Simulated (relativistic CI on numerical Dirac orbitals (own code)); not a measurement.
# Es⁸³⁺: one ion under different settings

Aim: see what numerical and physical settings do to the SCF, the total energy and the lowest levels of Es⁸³⁺.

Method: Dirac-Coulomb-Breit CI, KLI orbitals optimised for each configuration, model QED (radiative potential, 1s self-energy scaled to tabulated hydrogen-like ionisation energies), numerical settings as typed. Code: relativistic CI on numerical Dirac orbitals (own code) version 3.

### Step 1. The atom as given

| Item | Value |
| --- | --- |
| ion | Es⁸³⁺ (Es LXXXIV) |
| nuclear charge | 99 |
| electrons | 16 |
| isotope | A = 252 |

### Step 2. Usual settings

The run's settings:

```ini
atom Es  Z=99  charge=83  electrons=16
nucleus A=252  rms_radius_fm=5.8505
hamiltonian dirac-coulomb  breit=on  qed=on  c_scale=1
orbitals kli  potential=per-configuration
slater_scale 1
correlation none
mixing on
grid step=0.0125 r_max=2
scf mixing=0.4 start=green max_iterations=150 tolerance=2e-08 node_fill=0.05
configurations
  [Ne] 3s2 3p4
  [Ne] 3s2 3p3 3d
  [Ne] 3s 3p5
  [Ne] 3s2 3p2 3d2
  [Ne] 3p6
end
```

On the command line:

```sh
$ python run_levels.py task.json out
```

One command runs all members of the session, one after another, from task.json.

Main fields of the result record, rounded:

```text
{
  "status": "converged",
  "levels [i, E_cm, J2, conf, term, w_term, w_jj]": [
    [0, 0, 4, "3s2 3p4", "3P", 0.6722, 0.9985],
    [1, 223940.86, 0, "3s2 3p4", "1S", 0.6566, 0.9963],
    [2, 2774538.1, 4, "3s2 3p3 3d", "3D*", 0.3279, 0.9989],
    [3, 2879794, 6, "3s2 3p3 3d", "3F*", 0.2723, 0.9967],
    [4, 2886529.3, 2, "3s2 3p3 3d", "3D*", 0.3602, 0.9988],
    [5, 2889150.1, 0, "3s2 3p3 3d", "3P*", 0.6518, 0.9997],
    [6, 5287416.5, 8, "3s2 3p3 3d", "3F*", 0.519, 0.9997],
    [7, 5405131.7, 4, "3s2 3p3 3d", "3D*", 0.3379, 0.9975],
    [8, 5609121.5, 6, "3s2 3p3 3d", "3D*", 0.4736, 0.9952],
    [9, 5654085.5, 4, "3s2 3p2 3d2", "3F", 0.4096, 0.999],
    [10, 5748648.3, 2, "3s2 3p3 3d", "3D*", 0.3142, 0.998],
    [11, 5969104.1, 0, "3s2 3p2 3d2", "3P", 0.5938, 0.9972],
    [12, 8243573.2, 6, "3s2 3p2 3d2", "3F", 0.3366, 0.9985],
    [13, 8374391, 4, "3s2 3p2 3d2", "3P", 0.2294, 0.9979],
    "... 16 more rows left out ..."
  ],
  "total_energy [Ha]": -24538.498607,
  "n_levels_all": 159,
  "overlap": 7.72727e-12,
  "scf_iterations": [8, 8, 8, 8, 8],
  "orbital_energies [Ha]": {"1s": -5390.87, "2s": -1268.64, "2p1/2": -1240.96, "2p3/2": -1033.37, "3s": -505.808, "3p1/2": -495.332, "3p3/2": -439.13},
  "configurations [conf, odd, states, E_av_Ha, breit_Ha, qed_Ha]": [
    ["3s2 3p4", 0, 15, -24575.70445, 39.77, 34.6],
    ["3s2 3p3 3d", 1, 200, -24536.96543, 39.31, 34.49],
    ["3s 3p5", 1, 12, -24526.36691, 39.86, 34.13],
    ["3s2 3p2 3d2", 0, 675, -24497.77221, 38.87, 34.37],
    ["3p6", 0, 1, -24475.78662, 39.98, 33.65]
  ],
  "scf_steps of the first configuration [iteration, E_Ha, residual, outer_eigenvalue_Ha]": [
    [1, -24518.67321, 6.07, -530.1],
    [2, -24555.75923, 3.61, -491.6],
    [3, -24575.70271, 0.065, -439.3],
    [4, -24575.70252, 0.0153, -439.3],
    [5, -24575.70446, 0.000225, -439.1],
    [6, -24575.70445, 3.18e-05, -439.1],
    [7, -24575.70445, 3.43e-07, -439.1],
    [8, -24575.70445, 1.45e-08, -439.1]
  ]
}
```

Wall time 0.1 s (1 thread, shared host).

### Step 3. Iteration limit 30, tolerance 1e-10, Slater scale 0.6

Settings: those of step 2 with these lines changed.

```diff
@@ -4,3 +4,3 @@
 orbitals kli  potential=per-configuration
-slater_scale 1
+slater_scale 0.6
 correlation none
@@ -8,3 +8,3 @@
 grid step=0.0125 r_max=2
-scf mixing=0.4 start=green max_iterations=150 tolerance=2e-08 node_fill=0.05
+scf mixing=0.4 start=green max_iterations=30 tolerance=1e-10 node_fill=0.05
 configurations
```

Results of the run:

```text
{
  "status": "converged",
  "levels [i, E_cm, J2, conf, term, w_term]": [
    [0, 0, 4, "3s2 3p4", "3P", 0.6703],
    [1, 145884.74, 0, "3s2 3p4", "1S", 0.661],
    [2, 2820016.6, 4, "3s2 3p3 3d", "3D*", 0.33],
    [3, 2880061.5, 6, "3s2 3p3 3d", "3F*", 0.2703],
    [4, 2889484.7, 2, "3s2 3p3 3d", "3D*", 0.3668],
    [5, 2895222.9, 0, "3s2 3p3 3d", "3P*", 0.6577],
    [6, 5296725.4, 8, "3s2 3p3 3d", "3F*", 0.5225],
    [7, 5373771.5, 4, "3s2 3p3 3d", "3D*", 0.3364],
    "... 22 more rows left out ..."
  ],
  "total_energy [Ha]": -24538.368408,
  "n_levels_all": 159,
  "overlap": 7.72569e-12,
  "scf_iterations": [10, 10, 10, 10, 10],
  "orbital_energies [Ha]": {"1s": -5390.87, "2s": -1268.64, "2p1/2": -1240.96, "2p3/2": -1033.37, "3s": -505.808, "3p1/2": -495.332, "3p3/2": -439.13},
  "configurations [conf, odd, states, E_av_Ha, breit_Ha, qed_Ha]": [
    ["3s2 3p4", 0, 15, -24575.70445, 39.77, 34.6],
    ["3s2 3p3 3d", 1, 200, -24536.96543, 39.31, 34.49],
    ["3s 3p5", 1, 12, -24526.36691, 39.86, 34.13],
    ["3s2 3p2 3d2", 0, 675, -24497.77221, 38.87, 34.37],
    ["3p6", 0, 1, -24475.78662, 39.98, 33.65]
  ],
  "scf_steps of the first configuration [iteration, E_Ha, residual, outer_eigenvalue_Ha]": [
    [1, -24518.67321, 6.07, -530.1],
    [2, -24555.75923, 3.61, -491.6],
    [3, -24575.70271, 0.065, -439.3],
    [4, -24575.70252, 0.0153, -439.3],
    [5, -24575.70446, 0.000225, -439.1],
    [6, -24575.70445, 3.18e-05, -439.1],
    [7, -24575.70445, 3.43e-07, -439.1],
    [8, -24575.70445, 1.45e-08, -439.1],
    [9, -24575.70445, 1.42e-09, -439.1],
    [10, -24575.70445, 6.2e-12, -439.1]
  ]
}
```

It took 0.11 s on 1 thread, shared host.

### Step 4. Node fill 0.01

Settings: those of step 3 with these lines changed.

```diff
@@ -4,3 +4,3 @@
 orbitals kli  potential=per-configuration
-slater_scale 0.6
+slater_scale 1
 correlation none
@@ -8,3 +8,3 @@
 grid step=0.0125 r_max=2
-scf mixing=0.4 start=green max_iterations=30 tolerance=1e-10 node_fill=0.05
+scf mixing=0.4 start=green max_iterations=150 tolerance=2e-08 node_fill=0.01
 configurations
```

Results of the run:

```text
{
  "status": "converged",
  "levels [i, E_cm, J2, conf, term, w_term]": [
    [0, 0, 4, "3s2 3p4", "3P", 0.6722],
    [1, 223969.71, 0, "3s2 3p4", "1S", 0.6566],
    [2, 2774597, 4, "3s2 3p3 3d", "3D*", 0.3279],
    [3, 2879859, 6, "3s2 3p3 3d", "3F*", 0.2723],
    [4, 2886601, 2, "3s2 3p3 3d", "3D*", 0.3602],
    [5, 2889240, 0, "3s2 3p3 3d", "3P*", 0.6518],
    [6, 5287328.8, 8, "3s2 3p3 3d", "3F*", 0.519],
    [7, 5405044.2, 4, "3s2 3p3 3d", "3D*", 0.3379],
    "... 22 more rows left out ..."
  ],
  "total_energy [Ha]": -24538.487436,
  "n_levels_all": 159,
  "overlap": 7.7263e-12,
  "scf_iterations": [8, 8, 8, 8, 8],
  "orbital_energies [Ha]": {"1s": -5391.45, "2s": -1268.93, "2p1/2": -1241.3, "2p3/2": -1033.65, "3s": -505.886, "3p1/2": -495.431, "3p3/2": -439.202},
  "configurations [conf, odd, states, E_av_Ha, breit_Ha, qed_Ha]": [
    ["3s2 3p4", 0, 15, -24575.7031, 39.78, 34.6],
    ["3s2 3p3 3d", 1, 200, -24536.96421, 39.32, 34.49],
    ["3s 3p5", 1, 12, -24526.36573, 39.87, 34.13],
    ["3s2 3p2 3d2", 0, 675, -24497.77113, 38.88, 34.38],
    ["3p6", 0, 1, -24475.78558, 39.99, 33.66]
  ],
  "scf_steps of the first configuration [iteration, E_Ha, residual, outer_eigenvalue_Ha]": [
    [1, -24518.67321, 6.06, -530.1],
    [2, -24555.71556, 3.6, -491.6],
    [3, -24575.70401, 0.0648, -439.3],
    [4, -24575.7007, 0.0153, -439.4],
    [5, -24575.70311, 0.000225, -439.2],
    [6, -24575.7031, 3.18e-05, -439.2],
    [7, -24575.7031, 2.9e-07, -439.2],
    [8, -24575.7031, 1.41e-08, -439.2]
  ]
}
```

It took 0.1 s on 1 thread, shared host.

### Step 5. End of the grid 1.4

Settings: those of step 4 with these lines changed.

```diff
@@ -7,4 +7,4 @@
 mixing on
-grid step=0.0125 r_max=2
-scf mixing=0.4 start=green max_iterations=150 tolerance=2e-08 node_fill=0.01
+grid step=0.0125 r_max=1.4
+scf mixing=0.4 start=green max_iterations=150 tolerance=2e-08 node_fill=0.05
 configurations
```

Results of the run:

```text
{
  "status": "converged",
  "levels [i, E_cm, J2, conf, term, w_term]": [
    [0, 0, 4, "3s2 3p4", "3P", 0.6722],
    [1, 223940.86, 0, "3s2 3p4", "1S", 0.6566],
    [2, 2774538.1, 4, "3s2 3p3 3d", "3D*", 0.3279],
    [3, 2879794, 6, "3s2 3p3 3d", "3F*", 0.2723],
    [4, 2886529.3, 2, "3s2 3p3 3d", "3D*", 0.3602],
    [5, 2889150.1, 0, "3s2 3p3 3d", "3P*", 0.6518],
    [6, 5287416.5, 8, "3s2 3p3 3d", "3F*", 0.519],
    [7, 5405131.7, 4, "3s2 3p3 3d", "3D*", 0.3379],
    "... 22 more rows left out ..."
  ],
  "total_energy [Ha]": -24538.498607,
  "n_levels_all": 159,
  "overlap": 7.72752e-12,
  "scf_iterations": [8, 8, 8, 8, 8],
  "orbital_energies [Ha]": {"1s": -5390.87, "2s": -1268.64, "2p1/2": -1240.96, "2p3/2": -1033.37, "3s": -505.808, "3p1/2": -495.332, "3p3/2": -439.13},
  "configurations [conf, odd, states, E_av_Ha, breit_Ha, qed_Ha]": [
    ["3s2 3p4", 0, 15, -24575.70445, 39.77, 34.6],
    ["3s2 3p3 3d", 1, 200, -24536.96543, 39.31, 34.49],
    ["3s 3p5", 1, 12, -24526.36691, 39.86, 34.13],
    ["3s2 3p2 3d2", 0, 675, -24497.77221, 38.87, 34.37],
    ["3p6", 0, 1, -24475.78662, 39.98, 33.65]
  ],
  "scf_steps of the first configuration [iteration, E_Ha, residual, outer_eigenvalue_Ha]": [
    [1, -24518.67321, 6.07, -530.1],
    [2, -24555.75923, 3.61, -491.6],
    [3, -24575.70271, 0.065, -439.3],
    [4, -24575.70252, 0.0153, -439.3],
    [5, -24575.70446, 0.000225, -439.1],
    [6, -24575.70445, 3.18e-05, -439.1],
    [7, -24575.70445, 3.42e-07, -439.1],
    [8, -24575.70445, 1.45e-08, -439.1]
  ]
}
```

It took 0.1 s on 1 thread, shared host.

### Step 6. Grid step 0.02

Settings: those of step 5 with these lines changed.

```diff
@@ -7,3 +7,3 @@
 mixing on
-grid step=0.0125 r_max=1.4
+grid step=0.02 r_max=2
 scf mixing=0.4 start=green max_iterations=150 tolerance=2e-08 node_fill=0.05
```

Results of the run:

```text
{
  "status": "converged",
  "levels [i, E_cm, J2, conf, term, w_term]": [
    [0, 0, 4, "3s2 3p4", "3P", 0.6722],
    [1, 223940.86, 0, "3s2 3p4", "1S", 0.6566],
    [2, 2774537.8, 4, "3s2 3p3 3d", "3D*", 0.3279],
    [3, 2879793.7, 6, "3s2 3p3 3d", "3F*", 0.2723],
    [4, 2886528.9, 2, "3s2 3p3 3d", "3D*", 0.3602],
    [5, 2889149.7, 0, "3s2 3p3 3d", "3P*", 0.6518],
    [6, 5287416.3, 8, "3s2 3p3 3d", "3F*", 0.519],
    [7, 5405131.6, 4, "3s2 3p3 3d", "3D*", 0.3379],
    "... 22 more rows left out ..."
  ],
  "total_energy [Ha]": -24538.498442,
  "n_levels_all": 159,
  "overlap": 5.38679e-11,
  "scf_iterations": [8, 8, 8, 8, 8],
  "orbital_energies [Ha]": {"1s": -5390.87, "2s": -1268.64, "2p1/2": -1240.96, "2p3/2": -1033.37, "3s": -505.808, "3p1/2": -495.332, "3p3/2": -439.13},
  "configurations [conf, odd, states, E_av_Ha, breit_Ha, qed_Ha]": [
    ["3s2 3p4", 0, 15, -24575.70419, 39.77, 34.6],
    ["3s2 3p3 3d", 1, 200, -24536.96517, 39.31, 34.49],
    ["3s 3p5", 1, 12, -24526.36666, 39.86, 34.13],
    ["3s2 3p2 3d2", 0, 675, -24497.77195, 38.87, 34.37],
    ["3p6", 0, 1, -24475.78637, 39.98, 33.65]
  ],
  "scf_steps of the first configuration [iteration, E_Ha, residual, outer_eigenvalue_Ha]": [
    [1, -24518.67296, 6.07, -530.1],
    [2, -24555.75897, 3.61, -491.6],
    [3, -24575.70245, 0.065, -439.3],
    [4, -24575.70226, 0.0153, -439.3],
    [5, -24575.7042, 0.000225, -439.1],
    [6, -24575.70419, 3.17e-05, -439.1],
    [7, -24575.70419, 3.5e-07, -439.1],
    [8, -24575.70419, 1.45e-08, -439.1]
  ]
}
```

It took 0.088 s on 1 thread, shared host.

### Step 7. The runs side by side

| setting | total energy less usual (Ha) | largest shift of a level among the lowest eight of both runs, same label and place (cm⁻¹) | SCF iterations | time | lowest level | kind of change |
| --- | --- | --- | --- | --- | --- | --- |
| usual | 0 | 0 | 40 | 0.1 s | 3p4 [3p3/2^2] J=2 | - |
| iteration limit 30, tolerance 1e-10, Slater scale 0.6 | 0.13 | 78100 | 50 | 0.11 s | 3p4 [3p3/2^2] J=2 | model term |
| node fill 0.01 | 0.0112 | 89.9 | 40 | 0.1 s | 3p4 [3p3/2^2] J=2 | numerical |
| end of the grid 1.4 | 0 | 0 | 40 | 0.1 s | 3p4 [3p3/2^2] J=2 | numerical |
| grid step 0.02 | 0.000166 | 0.336 | 40 | 0.088 s | 3p4 [3p3/2^2] J=2 | numerical |

### Step 8. Outcome

| quantity | value |
| --- | --- |
| lowest level, usual settings | 3p4 [3p3/2^2] J=2 |
| total energy | -24538.4986 Ha |
| first excitation | 223941 cm⁻¹ |

What this shows: Among the runs whose levels can be followed, they move most under «iteration limit 30, tolerance 1e-10, Slater scale 0.6» (model term), by up to 78100 cm⁻¹. No visible change in the result comes from «end of the grid 1.4». Only the listed configurations are in the model.
